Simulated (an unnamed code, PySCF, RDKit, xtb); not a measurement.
# Which structure has the formula SiCBrClF+?

Task: start from the formula SiCBrClF+ (charge +1), draw up candidate structures, narrow them down in stages, and characterise the one that lies lowest at 600 K.

Plan: many cheap relaxations first (GFN2-xTB), then density-functional screening, relaxation at B3LYP/6-31G*, vibrations and a final energy. The numbers are computed, not measured.

7 further runs of the same task are left out: 7 set aside as unsound or not needed.

### 1 Candidates

A program enumerates the bonding patterns with one Lewis structure each (two rings at most, one unusual centre or charged pair), with their diastereomers. O–O, O–halogen and N–halogen bonds and N–N–N chains are not drawn. That gives 12 candidates.

```tsv
label	SMILES	spin
c009	F/[Si](Br)=[C+]\Cl	singlet
c021	F/[Si](Br)=[C+]/Cl	singlet
c099	F/[Si+]=C(/Cl)Br	singlet
c171	F/[Si+]=C(\Cl)Br	singlet
c234	F/C(Br)=[Si+]/Cl	singlet
c265	F/C(Br)=[Si+]\Cl	singlet
c380	F/[C+]=[Si](\Cl)Br	singlet
c618	F/[Si](Cl)=[C+]\Br	singlet
c892	F/[C+]=[Si](/Cl)Br	singlet
c968	F/[Si](Cl)=[C+]/Br	singlet
c985	F/C(Cl)=[Si+]\Br	singlet
c997	F/C(Cl)=[Si+]/Br	singlet
```

Candidates are built by distance geometry, with a force field where one applies, in up to four conformers (letters a to d). 16 starts with atoms placed at random are added, to find patterns that the rules miss.

### 2 First filter: tight binding

All 28 starts are relaxed the same way. One of them, c997a (enumerated, embedded by distance geometry and MMFF94), in full:

The input, start.xyz:

```xyz
5
c997a
C     -1.346142     1.037921    -1.029073
Br    -3.106424     2.250060    -3.662542
Cl    -1.936069     2.338508    -0.130927
F     -0.493939     0.165440    -0.453484
Si    -1.689915     0.706717    -2.796107
```

Launch:

```sh
xtb start.xyz --gfn 2 --opt --chrg 1
```

Output, shortened:

```text
* xtb version 6.7.1
[...]
          :  # basis functions                  38          :
[...]
          :  # electrons                        28          :
[...]
          :  Hamiltonian                  GFN2-xTB          :
[...]
          :  net charge                          1          :
          :  unpaired electrons                  0          :
[...]
   *** convergence criteria satisfied after 24 iterations ***
[...]
   *** GEOMETRY OPTIMIZATION CONVERGED AFTER 20 ITERATIONS ***
[...]
   *** convergence criteria satisfied after 3 iterations ***
[...]
         ::                     SUMMARY                     ::
         :::::::::::::::::::::::::::::::::::::::::::::::::::::
         :: total energy             -16.713236362429 Eh    ::
         :: gradient norm              0.000775884469 Eh/a0 ::
         :: HOMO-LUMO gap              1.521767183287 eV    ::
         ::.................................................::
         :: SCC energy               -16.759372783016 Eh    ::
         :: -> isotropic ES            0.125127811059 Eh    ::
         :: -> anisotropic ES         -0.004460196933 Eh    ::
         :: -> anisotropic XC         -0.022386304109 Eh    ::
         :: -> dispersion             -0.004268623768 Eh    ::
         :: repulsion energy           0.046136420588 Eh    ::
         :: add. restraining           0.000000000000 Eh    ::
         :: total charge               1.000000000000 e     ::
         :::::::::::::::::::::::::::::::::::::::::::::::::::::
[...]
        14        2.0000           -0.6214159             -16.9096 (HOMO)
        15                         -0.5654920             -15.3878 (LUMO)
[...]
     #   Z          covCN         q      C6AA      α(0)
     1   6          2.550     0.151    24.774     8.135
     2  35          0.830     0.146   180.777    21.678
     3  17          0.980     0.163    94.437    14.867
     4   9          0.845    -0.065     9.927     3.722
     5  14          1.747     0.604   175.227    28.134
[...]
     #   Z sym  total        # sym  WBO       # sym  WBO       # sym  WBO
 ---------------------------------------------------------------------------
     1   6      3.620 --     3      1.326     4      1.151     5      1.027
                             2      0.116
     2  35      1.793 --     5      1.613     1      0.116
     3  17      1.624 --     1      1.326     5      0.149     4      0.106
     4   9      1.345 --     1      1.151     3      0.106
     5  14      2.857 --     2      1.613     1      1.027     3      0.149
 ---------------------------------------------------------------------------
[...]
molecular dipole:
                 x           y           z       tot (Debye)
 q only:       -3.185       3.251      -4.422
   full:       -2.381       3.539      -3.159      13.490
molecular quadrupole (traceless):
[...]
          | TOTAL ENERGY              -16.713236362429 Eh   |
          | GRADIENT NORM               0.000775884469 Eh/α |
          | HOMO-LUMO GAP               1.521767183287 eV   |
           -------------------------------------------------
[...]
```

### 3 The minima found

27 of the 28 relaxations converged; 10 ended on a minimum already found. 

```tsv
label	start	SMILES after	spin	energy (kcal/mol)	note
c009a	drawn	F/[Si](Br)=[C+]\Cl	singlet	0.0	
c968a	drawn	F/[Si](Cl)=[C+]/Br	singlet	1.8	
c506	random and drawn	[F][Si][C]([Cl])[Br] ‡	singlet	3.1	
c099a	drawn and random	[F][Si][C]([Cl])[Br] ‡	singlet	3.1	
c265a	drawn and random	[F][C]([Br])[Si][Cl] ‡	singlet	9.3	
c985a	drawn	[F][C]([Cl])[Si][Br] ‡	singlet	10.2	
c892a	drawn	F/[C+]=[Si](/Cl)Br	singlet	18.1	
c663	random	[F][Si][Br][C][Cl] ‡	singlet	21.3	
c713	random	[F][Si][Cl][C][Br] ‡	singlet	25.2	
c202	random	[F][C][Cl].[Si][Br] ‡	singlet	38.5	fell apart
c675	random	[F][C]1[Cl][Si][Br]1 ‡	singlet	39.5	
c405	random	[F][Si][C][Br][Cl] ‡	singlet	45.4	
c011	random	[F][C]([Si])[Br][Cl] ‡	singlet	57.4	
c360	random	[F][Cl][C]([Si])[Br] ‡	singlet	75.1	
c451	random	[F][Br].[Si][C][Cl] ‡	singlet	91.2	fell apart
c811	random	[F][Cl].[Si][C][Br] ‡	singlet	109.0	fell apart
c667	random	[F][Br]([Cl])[C][Si] ‡	singlet	121.3
```

‡ marks the bonded skeleton alone, with all bonds drawn single: no Lewis structure was assigned that passes a check against the bond lengths.

### 4 Second filter: single points

A choice of the minima (the low ones first, few conformers of a pattern, up to a cap) and the lowest that fell apart get a single point at r2SCAN-D4/def2-SVP on the tight-binding geometry, and one at HF/STO-3G for comparison. The lowest singlets are also tried as triplets at the same geometry (label ending in t). The first, c009a:

The input, input.yaml:

```yaml
crystal:
  periodic: [false, false, false]
  atoms:
    - {symbol: C, position_ang: [1.276716, 1.457428, -1.085093]}
    - {symbol: Br, position_ang: [-1.644771, 3.609553, -2.106579]}
    - {symbol: Cl, position_ang: [2.295321, 1.626627, 0.114389]}
    - {symbol: F, position_ang: [-1.229192, 0.620391, -1.654360]}
    - {symbol: Si, position_ang: [-0.461625, 1.969070, -1.405764]}
basis:
  gaussian: {orbitals: def2-SVP}
total_charge: 1
hamiltonian: {xc: {name: r2SCAN}, dispersion: d4}
scf: {lower_state_search: off}
```

Launch:

```sh
dft run input.yaml --threads 1 --pin off --max-ram 2610MiB --events-out events.jsonl --progress --plain --runs-dir runs
```

Output, shortened:

```text
Warning: RAYON_NUM_THREADS=1 ignored (pool sized by the plan → 1); use --threads N
Functional definition: r2SCAN
  name "r2SCAN"
[...]
1042 factors; their error is unknown
[...]
mean field -94169.26705257 eV, -3460.6567339601 hartree, gradient 9.0e-6 eV, S^2 0.000000; 0 other end points of the search recorded, 0 dependent functions left out
reference -94169.26705917 eV, -3460.6567342028 hartree; 40, 40 occupied and 56, 56 virtual orbitals, 1042 factors
Total energy: -94169.30402051 eV, -3460.6580925071 hartree
Checks for a lower state left out: stability, starts, cluster_reference, orbital_swaps, neighbouring_geometries, increment
```

Run time: 2.7 s. Hardware: 1 thread of Arm Neoverse V2, shared host.

Relative energies in kcal/mol, each column from its lowest structure that stays in one piece:

```tsv
label	SMILES	spin	GFN2-xTB	HF/STO-3G	r2SCAN-D4/def2-SVP
c099a	[F][Si][C]([Cl])[Br] ‡	singlet	3.1	8.4	0.0
c506	[F][Si][C]([Cl])[Br] ‡	singlet	3.1	8.6	0.0
c985a	[F][C]([Cl])[Si][Br] ‡	singlet	10.2	0.0	6.5
c968a	F/[Si](Cl)=[C+]/Br	singlet	1.8	37.1	9.8
c009a	F/[Si](Br)=[C+]\Cl	singlet	0.0	49.6	11.5
c265a	[F][C]([Br])[Si][Cl] ‡	singlet	9.3	4.6	16.7
c099at	[F][Si][C]([Cl])[Br] ‡	triplet	–	–	27.9
c892a	F/[C+]=[Si](/Cl)Br	singlet	18.1	37.8	29.6
c663	[F][Si][Br][C][Cl] ‡	singlet	21.3	37.5	34.5
c985at	[F][C]([Cl])[Si][Br] ‡	triplet	–	–	36.2
c713	[F][Si][Cl][C][Br] ‡	singlet	25.2	50.5	43.8
c202	[F][C][Cl].[Si][Br] ‡	singlet	38.5	32.1	44.5
c675	[F][C]1[Cl][Si][Br]1 ‡	singlet	39.5	16.4	47.4
```

‡ marks the bonded skeleton alone, with all bonds drawn single: no Lewis structure was assigned that passes a check against the bond lengths.

### 5 Relaxing the best candidates

6 candidates are relaxed at B3LYP/6-31G* (chosen among the lowest in one piece). The first, c099a:

The input, input.yaml:

```yaml
crystal:
  periodic: [false, false, false]
  atoms:
    - {symbol: C, position_ang: [-0.827436, 0.930024, 2.764748]}
    - {symbol: Br, position_ang: [0.178458, 1.385244, 4.258205]}
    - {symbol: Cl, position_ang: [-0.470473, 1.671077, 1.338284]}
    - {symbol: F, position_ang: [-3.116897, -0.463093, 3.256035]}
    - {symbol: Si, position_ang: [-1.647639, -0.863188, 2.811773]}
basis:
  gaussian: {orbitals: 6-31G_st_-spherical.json}
relax: {f_tol: 0.003}
hamiltonian: {xc: {name: B3LYP}}
total_charge: 1
scf: {lower_state_search: off}
```

The basis set 6-31G* is read from a file made from the Basis Set Exchange's data (not shown).

Launch:

```sh
dft run input.yaml --threads 1 --pin off --max-ram 2610MiB --events-out events.jsonl --progress --plain --runs-dir runs
```

Output, shortened:

```text
Warning: RAYON_NUM_THREADS=1 ignored (pool sized by the plan → 1); use --threads N
[...]
Functional definition: B3LYP
  name "B3LYP"
[...]
1006 factors; integrals over basis functions are off by at most 2.3e-4 eV
[...]
mean field -94183.13726927 eV, -3461.1664550224 hartree, gradient 3.7e-6 eV, S^2 0.000000; 0 other end points of the search recorded, 0 dependent functions left out
[...]
reference -94183.13749703 eV, -3461.1664633922 hartree; 40, 40 occupied and 56, 56 virtual orbitals, 1006 factors
relax step   1: F+E_penalty+E_count = -94183.13726927 eV  Δ(F+E_penalty+E_count) = +0.000e0 eV  max|allowed force component| = 7.820e-1 eV/Å  Δτ_max = 0.0000 Å  (17 SCF iters, accepted)
[...]
relax step   5: F+E_penalty+E_count = -94183.23127531 eV  Δ(F+E_penalty+E_count) = -5.710e-3 eV  max|allowed force component| = 1.853e-1 eV/Å  Δτ_max = 0.0291 Å  (22 SCF iters, accepted)
[...]
relax step  16: F+E_penalty+E_count = -94183.23498214 eV  Δ(F+E_penalty+E_count) = -5.295e-8 eV  max|allowed force component| = 4.159e-3 eV/Å  Δτ_max = 0.0034 Å  (15 SCF iters, accepted)
[...]
relax step  17: F+E_penalty+E_count = -94183.23498334 eV  Δ(F+E_penalty+E_count) = -1.197e-6 eV  max|allowed force component| = 1.887e-3 eV/Å  Δτ_max = 0.0017 Å  (15 SCF iters, accepted)
Total energy: -94183.23521234 eV, -3461.1700543639 hartree
Atom 0 at    -0.709797     0.853754     2.745614 Å, force     0.000472     0.001887    -0.000784 eV/Å
Atom 1 at     0.099507     1.437776     4.282478 Å, force    -0.000258    -0.000354    -0.000308 eV/Å
Atom 2 at    -0.516606     1.722310     1.337579 Å, force    -0.000299    -0.001111     0.001234 eV/Å
Atom 3 at    -3.061140    -0.358080     3.300033 Å, force     0.001094    -0.000158    -0.000354 eV/Å
Atom 4 at    -1.695949    -0.995696     2.763341 Å, force    -0.001010    -0.000264     0.000213 eV/Å
Dipole moment:     0.057987    -0.332019    -0.338699 e Å
Checks for a lower state left out: stability, starts, cluster_reference, orbital_swaps, neighbouring_geometries, increment
```

It took 60 s on 1 thread of Arm Neoverse V2, shared host.

Energy change by step (eV): 0.0000, -0.0282, -0.0765, -0.0883, -0.0940, -0.0966, -0.0974, -0.0975, -0.0976, -0.0977, -0.0977, -0.0977, -0.0977, -0.0977, -0.0977, -0.0977, -0.0977.

After the run. Bond lengths: C1–Br2 1.832 Å, C1–Cl3 1.666 Å, C1–Si5 2.096 Å, F4–Si5 1.599 Å. Angles: Br2–C1–Cl3 119.4°, Br2–C1–Si5 118.8°, Cl3–C1–Si5 121.5°, C1–Si5–F4 93.0°.

### 6 The relaxed candidates

```tsv
label	spin	r2SCAN-D4/def2-SVP (kcal/mol)	B3LYP/6-31G*, relaxed (kcal/mol)	time	note
c099a	singlet	0.0	0.0	60 s	
c506	singlet	0.0	0.0	47 s	same minimum as c099a
c985a	singlet	6.5	7.4	54 s	
c265a	singlet	16.7	8.7	54 s	
c968a	singlet	9.8	9.0	39 s	
c009a	singlet	11.5	10.0	39 s
```

c099a: Bond lengths: C1–Br2 1.832 Å, C1–Cl3 1.666 Å, C1–Si5 2.096 Å, F4–Si5 1.599 Å. Angles: Br2–C1–Cl3 119.4°, Br2–C1–Si5 118.8°, Cl3–C1–Si5 121.5°, C1–Si5–F4 93.0°.

c506: Bond lengths: C1–Br2 1.833 Å, C1–Cl3 1.666 Å, C1–Si5 2.096 Å, F4–Si5 1.600 Å. Angles: Br2–C1–Cl3 119.4°, Br2–C1–Si5 118.9°, Cl3–C1–Si5 121.4°, C1–Si5–F4 93.0°.

c985a: Bond lengths: C1–Cl3 1.666 Å, C1–F4 1.283 Å, C1–Si5 2.040 Å, Br2–Si5 2.233 Å. Angles: Cl3–C1–F4 114.7°, Cl3–C1–Si5 125.6°, F4–C1–Si5 119.6°, C1–Si5–Br2 86.4°.

c265a: Bond lengths: C1–Br2 1.828 Å, C1–F4 1.281 Å, C1–Si5 2.068 Å, Cl3–Si5 2.057 Å. Angles: Br2–C1–F4 115.3°, Br2–C1–Si5 124.6°, F4–C1–Si5 119.8°, C1–Si5–Cl3 91.5°.

### 7 Are they minima? Harmonic frequencies

The lowest few in one piece go on as finalists (c968a, c009a drop out). Harmonic vibrations at B3LYP/6-31G* test each finalist and give the zero-point energy and the thermal terms. The first, c099a:

The input, input.yaml:

```yaml
basis:
  gaussian:
    orbitals: 6-31G_st_-spherical.json
crystal:
  periodic: [false, false, false]
  atoms:
    - {symbol: C, position_ang: [-0.709797, 0.853754, 2.745614]}
    - {symbol: Br, position_ang: [0.099507, 1.437776, 4.282478]}
    - {symbol: Cl, position_ang: [-0.516606, 1.722310, 1.337579]}
    - {symbol: F, position_ang: [-3.061140, -0.358080, 3.300033]}
    - {symbol: Si, position_ang: [-1.695949, -0.995696, 2.763341]}
total_charge: 1
hamiltonian:
  xc: {name: B3LYP}
scf:
  lower_state_search: "off"
phonons: {}
```

The basis set 6-31G* is read from a file made from the Basis Set Exchange's data (not shown).

Launch:

```sh
dft run input.yaml --threads 1 --pin off --max-ram 2610MiB --events-out events.jsonl --progress --plain --runs-dir runs
```

Output, shortened:

```text
Warning: RAYON_NUM_THREADS=1 ignored (pool sized by the plan → 1); use --threads N
Functional definition: B3LYP
  name "B3LYP"
[...]
1007 factors; integrals over basis functions are off by at most 1.7e-4 eV
[...]
mean field -94183.23498411 eV, -3461.1700459764 hartree, gradient 9.8e-7 eV, S^2 0.000000; 0 other end points of the search recorded, 0 dependent functions left out
[...]
reference -94183.23521240 eV, -3461.1700543659 hartree; 40, 40 occupied and 56, 56 virtual orbitals, 1007 factors
[...]
1007 factors; integrals over basis functions are off by at most 1.7e-4 eV
mean field -94183.23494972 eV, -3461.1700447128 hartree, gradient 1.8e-6 eV, S^2 0.000000; 0 other end points of the search recorded, 0 dependent functions left out
[...]
reference -94183.23517804 eV, -3461.1700531032 hartree; 40, 40 occupied and 56, 56 virtual orbitals, 1007 factors
[...]
mean field -94183.23496930 eV, -3461.1700454321 hartree, gradient 1.4e-6 eV, S^2 0.000000; 0 other end points of the search recorded, 0 dependent functions left out
[...]
reference -94183.23519758 eV, -3461.1700538215 hartree; 40, 40 occupied and 56, 56 virtual orbitals, 1007 factors
Total energy: -94183.23521240 eV, -3461.1700543659 hartree
Atom 0 at    -0.709797     0.853754     2.745614 Å, force     0.000460     0.001912    -0.000803 eV/Å
Atom 1 at     0.099507     1.437776     4.282478 Å, force    -0.000206    -0.000377    -0.000303 eV/Å
Atom 2 at    -0.516606     1.722310     1.337579 Å, force    -0.000296    -0.001131     0.001233 eV/Å
Atom 3 at    -3.061140    -0.358080     3.300033 Å, force     0.001030    -0.000239    -0.000392 eV/Å
Atom 4 at    -1.695949    -0.995696     2.763341 Å, force    -0.000988    -0.000165     0.000265 eV/Å
Dipole moment:     0.057986    -0.332019    -0.338698 e Å
Vibrations: 15.32 94.03 112.03 197.34 316.46 461.14 784.61 922.43 931.73 cm⁻¹, zero-point energy 0.237746 eV
Checks for a lower state left out: stability, starts, cluster_reference, orbital_swaps, neighbouring_geometries, increment
```

Run time: 93 s. Hardware: 1 thread of Arm Neoverse V2, shared host.

### 8 Thermal terms of the finalists

At 600 K and 1 atm, ideal gas, rigid rotor and harmonic oscillator:

```tsv
label	SMILES	spin	point group	lowest mode (cm⁻¹)	zero-point (kcal/mol)	G − E (kcal/mol)
c099a	[F][Si][C]([Cl])[Br] ‡	singlet	C1	15	5.5	-46.7
c985a	[F][C]([Cl])[Si][Br] ‡	singlet	C1	53	6.2	-44.1
c265a	[F][C]([Br])[Si][Cl] ‡	singlet	C1	37	5.9	-45.1
```

Chiral structures get −RT ln 2 for their mirror image.

‡ marks the bonded skeleton alone, with all bonds drawn single: no Lewis structure was assigned that passes a check against the bond lengths.

### 9 Energies at the top level

Each finalist gets a single point at CCSD(T)/def2-SVP + MP2/def2-TZVPP - MP2/def2-SVP.

c099a, CCSD(T)/def2-SVP:

The input, input.yaml:

```yaml
crystal:
  periodic: [false, false, false]
  atoms:
    - {symbol: C, position_ang: [-0.709797, 0.853754, 2.745614]}
    - {symbol: Br, position_ang: [0.099507, 1.437776, 4.282478]}
    - {symbol: Cl, position_ang: [-0.516606, 1.722310, 1.337579]}
    - {symbol: F, position_ang: [-3.061140, -0.358080, 3.300033]}
    - {symbol: Si, position_ang: [-1.695949, -0.995696, 2.763341]}
basis:
  gaussian:
    orbitals: def2-SVP
magnetization:
  spin_polarized: false
  initial_magnetization: 0
correlation:
  method: ccsd_t
  frozen_orbitals: {C: 1, F: 1, Si: 5, Br: 9, Cl: 5}
total_charge: 1
```

Launch:

```sh
dft run input.yaml --threads 1 --pin off --max-ram 2610MiB --events-out events.jsonl --progress --plain --runs-dir runs
```

Output, shortened:

```text
Warning: RAYON_NUM_THREADS=1 ignored (pool sized by the plan → 1); use --threads N
Functional definition: HF
  name "HF"
[...]
903 factors; integrals over basis functions are off by at most 9.7e-4 eV
[...]
mean field -94074.09032548 eV, -3457.1590537528 hartree, gradient 2.2e-6 eV, S^2 0.000000; 2 other end points of the search recorded, 0 dependent functions left out
21 core orbitals not correlated: weight in the atoms' cores, before any rotation towards them, 1.000 or more for the frozen orbitals, at most 0.000 for the correlated occupied ones
reference -94074.09032548 eV, -3457.1590537528 hartree; 19, 19 occupied and 56, 56 virtual orbitals, 903 factors
second order -20.30621127 eV of doubles, -0.00000000 eV of singles
cycle   1  -20.29277843 eV  change    1.3e-2 eV  update   1.5e-1
[...]
cycle  11  -21.08430309 eV  change    4.7e-5 eV  update   4.1e-5
perturbative correction -0.68944485 eV, -0.0253366310 hartree
Total energy: -94095.86407343 eV, -3457.9592242311 hartree
```

Run time: 11 s. Hardware: 1 thread of Arm Neoverse V2, shared host.

### 10 c099a at MP2/def2-TZVPP

Edit input.yaml of step 9 so:

```diff
@@ -9,10 +9,4 @@
 basis:
-  gaussian:
-    orbitals: def2-SVP
-magnetization:
-  spin_polarized: false
-  initial_magnetization: 0
-correlation:
-  method: ccsd_t
-  frozen_orbitals: {C: 1, F: 1, Si: 5, Br: 9, Cl: 5}
+  gaussian: {orbitals: def2-TZVPP}
 total_charge: 1
+correlation: {method: mp2, frozen_orbitals: {C: 1, F: 1, Si: 5, Br: 9, Cl: 5}}
```

Launch:

```sh
dft run input.yaml --threads 1 --pin off --max-ram 2610MiB --events-out events.jsonl --progress --plain --runs-dir runs
```

Output:

```text
Warning: RAYON_NUM_THREADS=1 ignored (pool sized by the plan → 1); use --threads N
Functional definition: HF
  name "HF"
  exchange = exact_x
  correlation = 0
1237 factors; integrals over basis functions are off by at most 6.4e-4 eV
mean field evaluation 1: about -94090.2818 eV, gradient 4.7e1 eV
mean field evaluation 2: about -94090.5620 eV, gradient 4.7e1 eV
mean field evaluation 4: about -94094.6635 eV, gradient 3.9e0 eV
mean field evaluation 8: about -94094.8124 eV, gradient 9.5e-1 eV
mean field evaluation 16: about -94094.8191 eV, gradient 2.8e-6 eV
mean field -94094.81906331 eV, -3457.9208208175 hartree, gradient 2.8e-6 eV, S^2 0.000000; 1 other end points of the search recorded, 0 dependent functions left out; unrestricted orbitals would lower it
21 core orbitals not correlated: weight in the atoms' cores, before any rotation towards them, 1.000 or more for the frozen orbitals, at most 0.000 for the correlated occupied ones
reference -94094.81906331 eV, -3457.9208208175 hartree; 19, 19 occupied and 154, 154 virtual orbitals, 1237 factors
second order -25.67390348 eV of doubles, -0.00000000 eV of singles
Total energy: -94120.49296679 eV, -3458.8643193679 hartree
```

Wall time 9 s (1 thread of Arm Neoverse V2, shared host).

### 11 c985a at CCSD(T)/def2-SVP

The input, input.yaml:

```yaml
crystal:
  periodic: [false, false, false]
  atoms:
    - symbol: C
      position_ang: [-1.685420, 0.155933, 2.855702]
    - symbol: Br
      position_ang: [0.866190, 1.591857, 2.897368]
    - symbol: Cl
      position_ang: [-2.404461, 0.037202, 1.357226]
    - symbol: F
      position_ang: [-1.524616, -0.963029, 3.462862]
    - symbol: Si
      position_ang: [-1.160049, 1.893020, 3.787145]
basis:
  gaussian: {orbitals: def2-SVP}
total_charge: 1
correlation: {method: ccsd_t, frozen_orbitals: {C: 1, F: 1, Si: 5, Br: 9, Cl: 5}}
```

Launch:

```sh
dft run input.yaml --threads 1 --pin off --max-ram 2610MiB --events-out events.jsonl --progress --plain --runs-dir runs
```

Output, shortened:

```text
Warning: RAYON_NUM_THREADS=1 ignored (pool sized by the plan → 1); use --threads N
Functional definition: HF
  name "HF"
[...]
908 factors; integrals over basis functions are off by at most 1.1e-3 eV
[...]
mean field -94073.92980349 eV, -3457.1531546785 hartree, gradient 9.6e-6 eV, S^2 0.000000; 1 other end points of the search recorded, 0 dependent functions left out; unrestricted orbitals would lower it
21 core orbitals not correlated: weight in the atoms' cores, before any rotation towards them, 1.000 or more for the frozen orbitals, at most 0.000 for the correlated occupied ones
reference -94073.92980349 eV, -3457.1531546785 hartree; 19, 19 occupied and 56, 56 virtual orbitals, 908 factors
second order -20.12818151 eV of doubles, -0.00000000 eV of singles
cycle   1  -20.22466952 eV  change   -9.6e-2 eV  update   1.4e-1
[...]
cycle  11  -20.96121735 eV  change    2.8e-5 eV  update   3.2e-5
perturbative correction -0.68671289 eV, -0.0252362331 hartree
Total energy: -94095.57773373 eV, -3457.9487014411 hartree
```

It took 10 s on 1 thread of Arm Neoverse V2, shared host.

For c099a, c985a, c265a the log finds that unrestricted Hartree-Fock orbitals lie lower, a sign to watch the closed-shell reference there.

(Part 1 of 2 ends here.)
